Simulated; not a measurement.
# YCl: a listed cell, distorted in several ways

A set of self-consistent runs on YCl under distortions that keep the symmetry, other functionals, to map its energy surface near the listed cell.

Method: DFT PBEsol, scalar-relativistic, plane waves, PAW.

1 further run of the same task is left out (set aside as unsound or not needed).

## Step 1: Starting point

Symmetry: R-3m, No. 166, trigonal system. Conventional cell: a = 3.752 Å, b = 3.752 Å, c = 27.525 Å, α = 90.00°, β = 90.00°, γ = 120.00°. Y (site symmetry 3m) has 3 Cl at 2.75 Å as nearest neighbours. Cl (site symmetry 3m) is surrounded by 3 Y at 2.75 Å.

Coordinates:

```cif
data_structure
_symmetry_space_group_name_H-M 'R-3m:H'
_symmetry_Int_Tables_number 166
_cell_length_a 3.7523
_cell_length_b 3.7523
_cell_length_c 27.5250
_cell_angle_alpha 90.000
_cell_angle_beta 90.000
_cell_angle_gamma 120.000
_cell_volume 335.62
loop_
_atom_site_label
_atom_site_type_symbol
_atom_site_symmetry_multiplicity
_atom_site_Wyckoff_symbol
_atom_site_fract_x
_atom_site_fract_y
_atom_site_fract_z
_atom_site_occupancy
Y1 Y 6 c 0.00000 0.00000 0.21683 1
Cl1 Cl 6 c 0.33333 0.66667 0.05497 1
```

The structure comes from the Crystallography Open Database.

## Step 2: A change within the space group

The change: strain xx, yy, zz, yz, xz, xy = +0.1, +0.1, +3.1, +0.0, +0.0, +0.0 %; atoms moved by 0.06 Å root mean square, at most 0.08 Å.

Input file input.yaml:

```yaml
crystal:
  lattice:
    - [1.8787584724, 1.0847017097, 9.46300325]
    - [-1.8787584724, 1.0847017097, 9.46300325]
    - [0.0, -2.1694034195, 9.46300325]
  atoms:
    - { symbol: "Y", position: [0.2139734563, 0.2139734563, 0.2139734563] }
    - { symbol: "Y", position: [0.7860265437, 0.7860265437, 0.7860265437] }
    - { symbol: Cl, position: [0.3871408915, 0.3871408915, 0.3871408915] }
    - { symbol: Cl, position: [0.6128591085, 0.6128591085, 0.6128591085] }
basis:
  ecutwfc: 420
kpoints:
  mp_grid: { grid: [15, 15, 15] }
hamiltonian:
  xc: pbesol
scf:
  occupations: { method: gaussian, width: 0.1 }
output:
  forces: true
  stress: true
  eigenvalues: true
```

Started as:

```sh
$ dft run input.yaml --threads 1 --pin off --max-ram 1331MiB --backend cpu --events-out ev --progress --plain --runs-dir out
```

## Step 3: A distortion that keeps the symmetry

Input file input.yaml:

```yaml
crystal:
  lattice:
    - [1.892641987, 1.0927173606, 8.42989825]
    - [-1.892641987, 1.0927173606, 8.42989825]
    - [0.0, -2.1854347213, 8.42989825]
  atoms:
    - { symbol: "Y", position: [0.2120063111, 0.2120063111, 0.2120063111] }
    - { symbol: "Y", position: [0.7879936889, 0.7879936889, 0.7879936889] }
    - { symbol: Cl, position: [0.390069262, 0.390069262, 0.390069262] }
    - { symbol: Cl, position: [0.609930738, 0.609930738, 0.609930738] }
basis:
  ecutwfc: 420
kpoints:
  mp_grid: { grid: [15, 15, 15] }
hamiltonian:
  xc: pbesol
scf:
  occupations: { method: gaussian, width: 0.1 }
output:
  forces: true
  stress: true
  eigenvalues: true
```

## Step 4: Functional and cell changed: PBE

Input file input.yaml:

```yaml
crystal:
  lattice:
    - [1.844424916, 1.0648792217, 9.01985075]
    - [-1.844424916, 1.0648792217, 9.01985075]
    - [0.0, -2.1297584434, 9.01985075]
  atoms:
    - { symbol: "Y", position: [0.21683, 0.21683, 0.21683] }
    - { symbol: "Y", position: [0.78317, 0.78317, 0.78317] }
    - { symbol: Cl, position: [0.3883, 0.3883, 0.3883] }
    - { symbol: Cl, position: [0.6117, 0.6117, 0.6117] }
basis:
  ecutwfc: 420
kpoints:
  mp_grid: { grid: [15, 15, 15] }
hamiltonian:
  xc: pbe
scf:
  occupations: { method: gaussian, width: 0.1 }
output:
  forces: true
  stress: true
  eigenvalues: true
```

**Question.** What will these runs give? Wanted: for each run, case; energy; pressure; largest force.

The runs gave:

```
step                                  case  energy (meV/atom)  pressure (GPa)  largest force (eV/Å)  gap on the mesh (eV)
   2       a change within the space group               +0.0            -3.1                  1.31                  0.00
   3  a distortion that keeps the symmetry             +108.1             2.5                  2.08                  0.00
   4      functional and cell changed: PBE                n/a             4.5                  0.52                  0.00
```

Energies are counted from step 2, with the smearing taken to zero. Other atoms or functionals have another zero of energy (n/a). A gap of 0.00 means none on the mesh at this level.

In words: Among the distorted cells of the listed formula and level the largest force, 2.08 eV/Å, comes in step 3, shared by 2 atoms. The distorted cells of the listed formula and level show no gap on the mesh.

Wall-clock times with 4 atoms in the input: PBE single point, 28 s; PBEsol single point (2 runs), 32 to 34 s each. They ran on one thread (processor not recorded). The times give a sense of scale, and aren't a controlled comparison. The program was a development build.
